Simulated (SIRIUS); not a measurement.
# MgGe under changes of volume

One of the cells (22.044 Å³/atom); the others are scaled copies at fixed shape and fractional positions:

```xyz
2
Lattice="0.0000 2.8039 2.8039 2.8039 0.0000 2.8039 2.8039 2.8039 0.0000" Properties=species:S:1:pos:R:3 pbc="T T T"
Mg    0.0000    0.0000    0.0000
Ge    2.8039    2.8039    2.8039
```

The cell was built by a generator and needn't be a form met in nature.

```yaml
Program: SIRIUS 7.10.0
Functional: PBE
Potentials_or_basis: PseudoDojo 0.4.1 PBE standard (scalar relativistic)
Cutoff: 1152 eV
Density_cutoff: 4606 eV
k_mesh: 8 × 8 × 8
Occupations: fermi-dirac, width 0.05 eV
Spin: no spin polarisation
```

```csv
volume (Å³/atom),energy over the lowest point (meV/atom),pressure (GPa)
20.315,20.93,4.3
20.748,11.03,3.0
21.180,4.43,1.9
22.044,0.00,-0.2
22.477,1.60,-1.0
22.909,?,?
```

Task: What does the run at 22.909 Å³/atom give?

Result: Energy over the lowest point 5.43 meV/atom; pressure -1.8 GPa.

Worked out: A Birch-Murnaghan fit of order 3 (a polynomial in V^(-2/3)) to the other rows has its minimum at 21.97 Å³/atom with B0 = V·E''(V) = 47 GPa and B' = 3.9. It gives 5.45 meV/atom at 22.909 Å³/atom, against the run's 5.43, and -dE/dV = -1.8 GPa, against -1.8.

Energies are extrapolated to zero smearing.

Time and hardware: 6 timed runs behind this (PBE single point; inputs of 2 atoms) needed 44 to 47 s of wall time each (median 45 s), on one thread of Arm Neoverse V1. The hosts were shared with other jobs, which can slow a run.
